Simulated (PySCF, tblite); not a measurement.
# C₃H₈BrFSi: geometry, infrared bands and NMR shifts

Wanted: the infrared bands and NMR shifts of C₃H₈BrFSi (`C[Si@H](Br)CCF`), by calculation.

Programs: tblite 0.8.0 and PySCF 2.14.0, with density-fitted response routines of our own. Each step states its level of theory. These are calculated values for one molecule in the gas phase, unless marked as measured. Atoms are numbered from 0 throughout.

## Step 1: Starting geometry

14 atoms, charge 0, multiplicity 1; geometry from: force field or distance geometry start.

Bonds of the start (Å): C0–Si1 1.86, Si1–Br2 2.22, Si1–C3 1.86, C3–C4 1.52, C4–F5 1.35, C0–H6 1.09, C0–H7 1.10, C0–H8 1.09, Si1–H9 1.47, C3–H10 1.10, C3–H11 1.09, C4–H12 1.10, C4–H13 1.10.

## Step 2: Geometry optimisation with GFN2-xTB

The job: settings as JSON, then the geometry in Å.

```
{"job": {"kind": "relax", "xc": "GFN2-xTB", "basis": "xTB"}, "charge": 0, "multiplicity": 1}
C      1.867000    -0.413000     0.563300
Si     0.694000     0.778600    -0.260700
Br     1.315600     2.838200     0.296700
C     -1.077200     0.545200     0.270100
C     -1.689600    -0.785700    -0.140700
F     -1.073300    -1.796200     0.513300
H      2.895200    -0.217200     0.263300
H      1.811000    -0.329400     1.658900
H      1.627400    -1.446800     0.293400
H      0.783300     0.649300    -1.724100
H     -1.130500     0.615400     1.368700
H     -1.682600     1.350000    -0.135400
H     -2.754600    -0.818600     0.126700
H     -1.586300    -0.970200    -1.225200
```

The run is started by

```sh
$ OMP_NUM_THREADS=1 python probes_run.py task.json out
```

One launch serves the whole session: the jobs run in the order shown.

The program printed:

```text
step      E/eV     max force
  0    -573.82608    0.883
  1    -573.85702    0.372
  2    -573.86369    0.240
  3    -573.87119    0.256
  4    -573.87736    0.245
  5    -573.88169    0.209
  6    -573.88438    0.101
  7    -573.88630    0.135
  8    -573.88771    0.128
  9    -573.88882    0.117
 10    -573.88955    0.081
 11    -573.89004    0.053
 12    -573.89048    0.060
 13    -573.89088    0.067
 14    -573.89116    0.051
 15    -573.89136    0.036
 16    -573.89155    0.037
 17    -573.89184    0.062
 18    -573.89225    0.081
 19    -573.89265    0.069
 20    -573.89295    0.048
 21    -573.89321    0.046
 22    -573.89359    0.062
 23    -573.89417    0.099
 24    -573.89485    0.096
 25    -573.89537    0.049
 26    -573.89570    0.039
 27    -573.89599    0.044
 28    -573.89634    0.051
 29    -573.89664    0.038
 30    -573.89681    0.032
 31    -573.89693    0.025
 32    -573.89707    0.039
 33    -573.89722    0.036
 34    -573.89734    0.024
 35    -573.89743    0.022
 36    -573.89752    0.034
 37    -573.89764    0.039
 38    -573.89776    0.026
 39    -573.89785    0.025
 40    -573.89790    0.021
 41    -573.89795    0.025
 42    -573.89801    0.023
 43    -573.89807    0.019
 44    -573.89814    0.021
 45    -573.89823    0.028
 46    -573.89837    0.044
 47    -573.89858    0.052
 48    -573.89879    0.038
 49    -573.89893    0.029
 50    -573.89902    0.027
 51    -573.89910    0.030
 52    -573.89918    0.027
 53    -573.89925    0.022
 54    -573.89932    0.032
 55    -573.89939    0.029
 56    -573.89947    0.022
 57    -573.89957    0.025
 58    -573.89971    0.043
 59    -573.89993    0.067
 60    -573.90024    0.071
 61    -573.90054    0.045
 62    -573.90076    0.034
 63    -573.90090    0.036
 64    -573.90106    0.052
 65    -573.90121    0.056
 66    -573.90135    0.053
 67    -573.90150    0.035
 68    -573.90170    0.032
 69    -573.90180    0.034
 70    -573.90195    0.024
 71    -573.90200    0.015
 72    -573.90204    0.014
 73    -573.90207    0.016
 74    -573.90211    0.013
 75    -573.90216    0.018
 76    -573.90221    0.019
 77    -573.90227    0.019
 78    -573.90233    0.017
 79    -573.90237    0.017
 80    -573.90242    0.018
 81    -573.90246    0.017
 82    -573.90249    0.013
 83    -573.90250    0.010
```

Along the way: (not every step is listed)

| step | energy from step 0 (eV) | largest force (eV/Å) |
| --- | --- | --- |
| 0 | 0.0000 | 0.8830 |
| 1 | -0.0309 | 0.3724 |
| 2 | -0.0376 | 0.2403 |
| 3 | -0.0451 | 0.2561 |
| 4 | -0.0513 | 0.2453 |
| 5 | -0.0556 | 0.2091 |
| 6 | -0.0583 | 0.1014 |
| 7 | -0.0602 | 0.1347 |
| 8 | -0.0616 | 0.1283 |
| 15 | -0.0653 | 0.0358 |
| 22 | -0.0675 | 0.0621 |
| 29 | -0.0706 | 0.0376 |
| 36 | -0.0714 | 0.0340 |
| 43 | -0.0720 | 0.0194 |
| 50 | -0.0729 | 0.0268 |
| 57 | -0.0735 | 0.0249 |
| 64 | -0.0750 | 0.0520 |
| 71 | -0.0759 | 0.0151 |
| 78 | -0.0762 | 0.0173 |
| 79 | -0.0763 | 0.0168 |
| 80 | -0.0763 | 0.0180 |
| 81 | -0.0764 | 0.0175 |
| 82 | -0.0764 | 0.0131 |
| 83 | -0.0764 | 0.0102 |

Close pairs (by a distance rule), those that changed most:

| bond | before (Å) | after (Å) | change (Å) |
| --- | --- | --- | --- |
| Si1–C3 | 1.864 | 1.906 | +0.042 |
| C4–F5 | 1.352 | 1.378 | +0.025 |
| C0–Si1 | 1.864 | 1.888 | +0.024 |
| Si1–Br2 | 2.222 | 2.239 | +0.017 |
| C0–H7 | 1.100 | 1.088 | -0.012 |
| Si1–H9 | 1.472 | 1.460 | -0.011 |
| C4–H13 | 1.105 | 1.095 | -0.010 |
| C3–H10 | 1.102 | 1.092 | -0.010 |

The end geometry stands in the next job.

## Step 3: Infrared spectrum with GFN2-xTB

The job: settings as JSON, then the geometry in Å.

```
{"job": {"kind": "ir", "xc": "GFN2-xTB", "basis": "xTB"}, "charge": 0, "multiplicity": 1}
C      1.908923    -0.406317     0.663913
Si     0.710284     0.693198    -0.295440
Br     1.278473     2.825147     0.087234
C     -1.087043     0.529850     0.317116
C     -1.741881    -0.734631    -0.202855
F     -0.958073    -1.831733     0.079354
H      2.931970    -0.258019     0.328197
H      1.877608    -0.184153     1.728965
H      1.660927    -1.455477     0.535077
H      0.786331     0.553851    -1.747217
H     -1.109921     0.520217     1.408878
H     -1.689926     1.378733    -0.005984
H     -2.715294    -0.920953     0.262534
H     -1.853056    -0.710187    -1.291456
```

The program printed:

```text
mode    cm-1     km/mol
  1      32.2     10.06
  2      88.0     10.21
  3     115.9      4.92
  4     121.1      1.40
  5     150.7      4.56
  6     171.4      5.43
  7     224.4     12.96
  8     385.5     24.46
  9     461.0      4.07
 10     610.5     86.77
 11     664.7    188.68
 12     681.7     29.73
 13     741.3      3.93
 14     805.2     98.04
 15     831.7    124.89
 16     838.9    175.73
 17     960.0     87.11
 18     974.8     27.96
 19    1081.9     52.38
 20    1167.1      9.81
 21    1206.4     35.96
 22    1293.2     16.15
 23    1332.9     15.41
 24    1374.5     26.11
 25    1455.7      3.29
 26    1462.8      1.58
 27    1466.6      1.49
 28    1467.7      0.98
 29    2284.8    244.14
 30    2944.4     37.37
 31    2955.8     26.17
 32    2975.1     36.30
 33    2996.0     28.71
 34    3016.6     18.37
 35    3034.8     16.80
 36    3049.3      5.62
```

Which atoms move in the most intense modes:

| cm⁻¹ | km/mol | atoms |
| --- | --- | --- |
| 610 | 86.8 | H9 80 % |
| 665 | 188.7 | H9 87 % |
| 805 | 98.0 | Si1 28 %, C0 21 %, C3 17 %, H11 12 % |
| 832 | 124.9 | H7 37 %, H8 20 %, C0 16 %, H6 12 % |
| 839 | 175.7 | H6 37 %, H8 29 %, C0 16 % |
| 960 | 87.1 | C4 25 %, H11 24 %, F5 20 % |
| 1082 | 52.4 | C4 43 %, C3 23 %, F5 12 % |
| 2285 | 244.1 | H9 97 % |

## Step 4: NMR shieldings: PBE0/pcSseg-1

The job, as its differences from that of step 3:

```diff
@@ -1,2 +1,2 @@
-{"job": {"kind": "ir", "xc": "GFN2-xTB", "basis": "xTB"}, "charge": 0, "multiplicity": 1}
+{"job": {"kind": "nmr", "xc": "PBE0", "basis": "pcSseg-1"}, "charge": 0, "multiplicity": 1}
 C      1.908923    -0.406317     0.663913
```

Method: GIAO PBE0/pcSseg-1 NMR shielding, non-relativistic, gas phase.

The program printed:

```text
coarse grid: 54360 points
cycle   1  E = -3081.6515002545  dE = -8.253e-01  |g| = 8.625e-01  |ddm| = 3.298e+00
cycle   2  E = -3081.6318331350  dE =  1.967e-02  |g| = 7.496e-01  |ddm| = 9.001e-01
cycle   3  E = -3081.7145097404  dE = -8.268e-02  |g| = 1.988e-01  |ddm| = 6.038e-01
cycle   4  E = -3081.7201627451  dE = -5.653e-03  |g| = 4.198e-02  |ddm| = 1.297e-01
cycle   5  E = -3081.7204435453  dE = -2.808e-04  |g| = 1.023e-02  |ddm| = 3.522e-02
cycle   6  E = -3081.7204671474  dE = -2.360e-05  |g| = 1.269e-03  |ddm| = 9.020e-03
cycle   7  E = -3081.7204674553  dE = -3.079e-07  |g| = 5.551e-04  |ddm| = 1.966e-03
final grid: 113208 points
cycle   8  E = -3081.7204419389  dE =  2.063e-09  |g| = 6.352e-04  |ddm| = 1.824e-03
cycle   9  E = -3081.7204418882  dE =  5.066e-08  |g| = 7.708e-04  |ddm| = 1.681e-03
cycle  10  E = -3081.7204420582  dE = -1.700e-07  |g| = 5.087e-05  |ddm| = 9.297e-04
cycle  11  E = -3081.7204420585  dE = -3.461e-10  |g| = 2.890e-06  |ddm| = 4.414e-05
converged SCF energy = -3081.7204420585

GIAO shielding tensors (ppm)
atom      isotropic    diamagn.    paramagn.     s11        s22        s33       span
  0 C      181.159     253.815     -72.656    168.681    181.521    193.275     24.594
  1 Si     331.511     877.982    -546.470    286.317    352.161    356.056     69.739
  2 Br    2685.364    3125.100    -439.736   2537.019   2670.196   2848.875    311.856
  3 C      159.160     255.128     -95.968    135.009    163.350    179.120     44.112
  4 C      102.378     240.581    -138.203     61.666     85.025    160.442     98.777
  5 F      410.808     476.634     -65.826    372.267    396.784    463.373     91.106
  6 H       31.010      28.700       2.310     26.188     28.802     38.040     11.852
  7 H       30.990      30.344       0.645     27.428     29.014     36.527      9.099
  8 H       31.044      31.242      -0.197     25.450     29.272     38.411     12.961
  9 H       26.166      28.788      -2.622     21.895     25.074     31.530      9.635
 10 H       29.817      31.767      -1.949     26.311     29.467     33.675      7.364
 11 H       30.614      30.761      -0.147     25.562     30.570     35.710     10.148
 12 H       26.575      27.462      -0.887     21.551     26.607     31.569     10.018
 13 H       26.899      28.880      -1.981     22.440     27.116     31.141      8.701
```

Run time: 45 s. Hardware: 1 thread of Arm Neoverse N1, shared host; peak memory 0.84 GiB.

The references, computed at this level on geometries of the same kind, shield at (ppm): 1H TMS 31.72, 13C TMS 186.9, 29Si TMS 349.2, 19F CFCl3 170.9, 79Br HBr 2622. Their shielding less the atom's gives the shift. The references are single molecules in the gas phase, so shifts against H2O, NH3, PH3, H3PO4 or CFCl3 are not on the usual liquid scales and can be off by tens of ppm. Atoms listed in one row are averaged.

| atoms | environment | σ (ppm) | δ (ppm) | δ scaled to CDCl3 |
| --- | --- | --- | --- | --- |
| C4 | sp3 CH2 bonded to F | 102.4 | 84.5 | 80.6 |
| C3 | sp3 CH2 bonded to Si | 159.2 | 27.8 | 25.2 |
| C0 | methyl carbon bonded to Si | 181.2 | 5.8 | 3.7 |
| H9 | hydrogen on a silicon bonded to 2 C, Br | 26.17 | 5.55 | – |
| H12 | hydrogen on an sp3 CH2 bonded to F | 26.58 | 5.14 | 4.95 |
| H13 | hydrogen on an sp3 CH2 bonded to F | 26.90 | 4.82 | 4.65 |
| H10 | hydrogen on an sp3 CH2 bonded to Si | 29.82 | 1.90 | 1.90 |
| H11 | hydrogen on an sp3 CH2 bonded to Si | 30.61 | 1.10 | 1.15 |
| H6, H7, H8 | hydrogen on a methyl carbon bonded to Si | 31.01 | 0.70 | 0.77 |
| Si1 | silicon bonded to 2 C, Br, H | 331.5 | 17.6 | – |
| Br2 | bromine bonded to Si | 2685 | -63 | – |
| F5 | fluorine on an sp3 carbon | 410.8 | -239.9 | – |

The scaled column applies a straight-line fit of computed shieldings to shifts measured in CDCl3, with any fitted terms for Cl, Br or S neighbours, and one for carbons that bear F (root-mean-square error 0.16 ppm for H, 1.9 ppm for C).

The run also stored atomic charges by several schemes (e):

| atoms | Mulliken | IAO | Hirshfeld | ESP fit |
| --- | --- | --- | --- | --- |
| C0 | -0.61 | -0.72 | -0.21 | -0.46 |
| Si1 | 0.87 | 0.89 | 0.36 | 0.35 |
| Br2 | -0.41 | -0.29 | -0.14 | -0.21 |
| C3 | -0.58 | -0.56 | -0.17 | -0.28 |
| C4 | 0.14 | 0.05 | 0.03 | 0.31 |
| F5 | -0.34 | -0.33 | -0.11 | -0.28 |

Mayer bond orders: C0–Si1 0.99, Si1–Br2 0.89, Si1–C3 0.89, C3–C4 1.05, C4–F5 0.87.

## Step 5: What came out

| quantity | value |
| --- | --- |
| strongest single infrared mode (GFN2-xTB) | 2285 cm⁻¹, 244 km/mol |
| zero-point energy (GFN2-xTB) | 64.9 kcal/mol |
| 13C shifts against TMS (PBE0/pcSseg-1) | 84.5, 27.8, 5.8 ppm |
| 1H shifts against TMS (PBE0/pcSseg-1, means over atoms taken as alike) | 5.55, 5.14, 4.82, 1.90, 1.10, 0.70 ppm |
| 29Si shifts against TMS (PBE0/pcSseg-1) | 17.6 ppm |
| 79Br shifts against HBr (PBE0/pcSseg-1) | -63 ppm |
| 19F shifts against CFCl3 (PBE0/pcSseg-1) | -239.9 ppm |

**Reading.** The optimisation took 83 steps and gained 0.076 eV; among the close pairs (by a distance rule), Si1–C3 changed most, from 1.864 to 1.906 Å. No mode is imaginary among the 36: a minimum at this level. The strongest single mode, at 2285 cm⁻¹, moves mainly H9. GFN2-xTB is a fitted tight-binding method: band positions and strengths are rough. Its intensities can rank the bands wrongly. The most deshielded carbon is C4 (sp3 CH2 bonded to F), at 84.5 ppm: deshielded by the electronegative neighbour. At PBE0/pcSseg-1: Shielding is most anisotropic at Br2 (span 312 ppm, paramagnetic term -440 ppm). Spin-orbit coupling is left out, which matters for shieldings and couplings at and beside the heavy atoms.
